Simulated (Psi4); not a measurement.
**CH2F3Si (SMILES [CH2][Si](F)(F)F) at U-wB97M-V/def2-SVP**

Aim: the vertical ionisation energy of CH2F3Si at U-wB97M-V/def2-SVP, from 2 runs. 

The calculation is run with Psi4 1.11.

2 further runs of the same task are left out: 2 set aside as unsound or not needed.

## (1) The structure to begin with

CH2F3Si: 7 atoms, total charge 0, spin state doublet. As SMILES, `[CH2][Si](F)(F)F`. The shape is that of a PBE0-D4/def2-TZVP optimisation.

Bond lengths: C1–Si2 1.812 Å, Si2–F3 1.577 Å, Si2–F4 1.578 Å, Si2–F5 1.577 Å, C1–H6 1.084 Å, C1–H7 1.084 Å. Angles: C1–Si2–F3 111.1°, C1–Si2–F4 112.7°, C1–Si2–F5 111.2°, F3–Si2–F4 106.8°, F3–Si2–F5 108.2°, F4–Si2–F5 106.7°, Si2–C1–H6 122.2°, Si2–C1–H7 122.2°, H6–C1–H7 115.6°.

## (2) A single-point energy at U-wB97M-V/def2-SVP

calc.py reads:

```python
import psi4

psi4.set_memory(2200000000)
psi4.set_num_threads(1)
psi4.set_output_file('output.dat', False)

mol = psi4.geometry("""
0 2
C     -0.691800     0.401700     0.763500
Si     0.442900    -0.260900    -0.483500
F      0.009400     0.178500    -1.934200
F      0.495400    -1.838000    -0.481100
F      1.916900     0.241300    -0.236600
H     -1.731100     0.616200     0.542200
H     -0.380400     0.593100     1.784100
symmetry c1
no_reorient
no_com
""")

psi4.set_options({
    'basis': 'def2-SVP',
    'reference': 'uks',
    'puream': True,
    'e_convergence': 1e-09,
    'd_convergence': 1e-08,
    'scf_type': 'pk',
    'dft_radial_points': 99,
    'dft_spherical_points': 590,
    'maxiter': 100,
})

result, w = psi4.energy('wb97m-v', return_wfn=True)
print(f'wb97m-v energy: {result:.10f} Eh')
```

The run is started by

```sh
$ python calc.py
```

output.dat:

```text
[...]
  Running in c1 symmetry.
[...]
  Nuclear repulsion =  252.903389313826551
[...]
  Multiplicity = 2
[...]
  Nalpha       = 25
  Nbeta        = 24
[...]
    Number of basis functions: 84
[...]
   @UKS iter   1:  -627.86913828365914   -7.36861e-01   6.80986e-03 DIIS/ADIIS
[...]
   @UKS iter  11:  -627.99609247236367   -2.22826e-11   9.98673e-09 DIIS
[...]
   @S^2 Observed:                7.528674393E-01
[...]
    Orbital Energies [Eh]
    ---------------------
    Alpha Occupied:
       1A    -66.509126     2A    -24.917230     3A    -24.917101
       4A    -24.915788     5A    -10.399170     6A     -5.546043
       7A     -3.865685     8A     -3.865475     9A     -3.861864
      10A     -1.338730    11A     -1.308947    12A     -1.307366
      13A     -0.832518    14A     -0.693194    15A     -0.626801
      16A     -0.624580    17A     -0.606662    18A     -0.573575
      19A     -0.570591    20A     -0.562488    21A     -0.545238
      22A     -0.534627    23A     -0.526571    24A     -0.496273
      25A     -0.373845
    Alpha Virtual:
[...]
  @UKS Final Energy:  -627.99609247236367
   => Energetics <=
    Nuclear Repulsion Energy =            252.9033893138265512
    One-Electron Energy =               -1374.3966962625220276
    Two-Electron Energy =                 536.8153543238515795
    DFT Exchange-Correlation Energy =     -43.5205861780314152
    Empirical Dispersion Energy =           0.0000000000000000
    VV10 Nonlocal Energy =                  0.2024463305117174
    Total Energy =                       -627.9960924723636708
[...]
 Multipole Moments:
 ------------------------------------------------------------------------------------
     Multipole            Electronic (a.u.)      Nuclear  (a.u.)        Total (a.u.)
 ------------------------------------------------------------------------------------
 L = 1.  Multiply by 2.5417464519 to convert [e a0] to [Debye]
 Dipole X            :        -41.6473734           41.0705517           -0.5768216
 Dipole Y            :         24.5111417          -24.1826363            0.3285054
 Dipole Z            :         45.4747383          -44.8409333            0.6338051
 Magnitude           :                                                    0.9177951
[...]
```

Standard output:

```text
wb97m-v energy: -627.9960924724 Eh
```

Run time: 74 s. Hardware: 1 thread of Intel Xeon 6975P-C (Granite Rapids), shared host; peak memory 1.2 GiB.

## (3) The singlet cation at the same level

job.json reads:

```json
{
 "schema_name": "qcschema_input",
 "schema_version": 1,
 "molecule": {
  "schema_name": "qcschema_molecule",
  "schema_version": 2,
  "symbols": ["C", "Si", "F", "F", "F", "H", "H"],
  "geometry": [-1.30731253, 0.75910298, 1.4428059, 0.8369597, -0.49302955, -0.91368258, 0.01776343, 0.33731611, -3.65510827, 0.93617032, -3.47331662, -0.90914724, 3.62241601, 0.45599091, -0.4471092, -3.27130489, 1.16444924, 1.0246095, -0.71885182, 1.12079656, 3.37146038],
  "molecular_charge": 1,
  "molecular_multiplicity": 1,
  "fix_symmetry": "c1",
  "fix_com": true,
  "fix_orientation": true
 },
 "driver": "energy",
 "model": {
  "method": "wb97m-v",
  "basis": "def2-SVP"
 },
 "keywords": {
  "reference": "rks",
  "puream": true,
  "e_convergence": 1e-09,
  "d_convergence": 1e-08,
  "scf_type": "pk",
  "dft_radial_points": 99,
  "dft_spherical_points": 590
 }
}
```

The run is started by

```sh
$ psi4 --qcschema job.json -n 1 --memory 2200MB
```

stdout:

```text
[...]
  Running in c1 symmetry.
[...]
  Nuclear repulsion =  252.903389428086911
[...]
  Multiplicity = 1
[...]
  Nalpha       = 24
  Nbeta        = 24
[...]
    Number of basis functions: 84
[...]
   @RKS iter   1:  -627.48177007782340   -3.49493e-01   6.49943e-03 ADIIS/DIIS
[...]
   @RKS iter  13:  -627.60269818856580   -1.38698e-11   6.83698e-09 DIIS
[...]
    Orbital Energies [Eh]
    ---------------------
    Doubly Occupied:
       1A    -66.756935     2A    -25.136945     3A    -25.129782
       4A    -25.129015     5A    -10.803922     6A     -5.793976
       7A     -4.112731     8A     -4.112421     9A     -4.111882
      10A     -1.550475    11A     -1.520017    12A     -1.517171
      13A     -1.158116    14A     -0.930256    15A     -0.897026
      16A     -0.852009    17A     -0.832357    18A     -0.826768
      19A     -0.776896    20A     -0.775817    21A     -0.761407
      22A     -0.753036    23A     -0.748476    24A     -0.731225
[...]
  @RKS Final Energy:  -627.60269818856580
   => Energetics <=
    Nuclear Repulsion Energy =            252.9033894280869106
    One-Electron Energy =               -1362.4452771616029167
    Two-Electron Energy =                 525.0719367086611555
    DFT Exchange-Correlation Energy =     -43.3326179642624538
    Empirical Dispersion Energy =           0.0000000000000000
    VV10 Nonlocal Energy =                  0.1998708005514913
    Total Energy =                       -627.6026981885657960
[...]
 Multipole Moments:
 ------------------------------------------------------------------------------------
     Multipole            Electronic (a.u.)      Nuclear  (a.u.)        Total (a.u.)
 ------------------------------------------------------------------------------------
 L = 1.  Multiply by 2.5417464519 to convert [e a0] to [Debye]
 Dipole X            :        -42.4592083           41.0705517           -1.3886566
 Dipole Y            :         24.9476097          -24.1826364            0.7649732
 Dipole Z            :         46.3789190          -44.8409332            1.5379858
 Magnitude           :                                                    2.2088348
[...]
```

The result, in JSON:

```text
{
 "driver": "energy",
 "model": {
  "method": "wb97m-v",
  "basis": "def2-SVP"
 },
 "success": true,
 "return_result": -627.6026981885658,
 "properties": {
  "calcinfo_nbasis": 84,
  "calcinfo_nmo": 84,
  "calcinfo_nalpha": 24,
  "calcinfo_nbeta": 24,
  "calcinfo_natom": 7,
  "nuclear_repulsion_energy": 252.9033894280869,
  "return_energy": -627.6026981885658,
  "scf_one_electron_energy": -1362.445277161603,
  "scf_two_electron_energy": 525.0719367086612,
  "scf_vv10_energy": 0.19987080055149134,
  "scf_xc_energy": -43.332617964262454,
  "scf_dipole_moment": [-1.3886565605001024, 0.7649732333601449, 1.5379857589971024],
  "scf_total_energy": -627.6026981885658,
  "scf_iterations": 13
 }
}
```

Run time: 77 s. Hardware: 1 thread of Intel Xeon 6975P-C (Granite Rapids), shared host; peak memory 1.2 GiB.

## (4) What came out

Level: U-wB97M-V/def2-SVP.

| quantity | value |
| --- | --- |
| doublet CH2F3Si: total energy | -627.99609 Eh |
| doublet CH2F3Si: dipole moment | 2.33 D |
| doublet CH2F3Si: HOMO energy (highest over α and β) | -10.17 eV |
| doublet CH2F3Si: LUMO energy (lowest over α and β) | -1.03 eV |
| doublet CH2F3Si: ⟨S²⟩ | 0.753 |
| singlet cation: total energy | -627.60270 Eh |
| singlet cation: HOMO energy | -19.90 eV |
| singlet cation: LUMO energy | -11.11 eV |
| singlet cation: HOMO–LUMO gap | 8.79 eV |
| vertical ionisation energy (to the singlet cation) | 10.705 eV |

What this shows: The vertical ionisation energy comes to 10.70 eV (1033 kJ/mol). Only the singlet of the ionised species was computed; a triplet could lie lower.
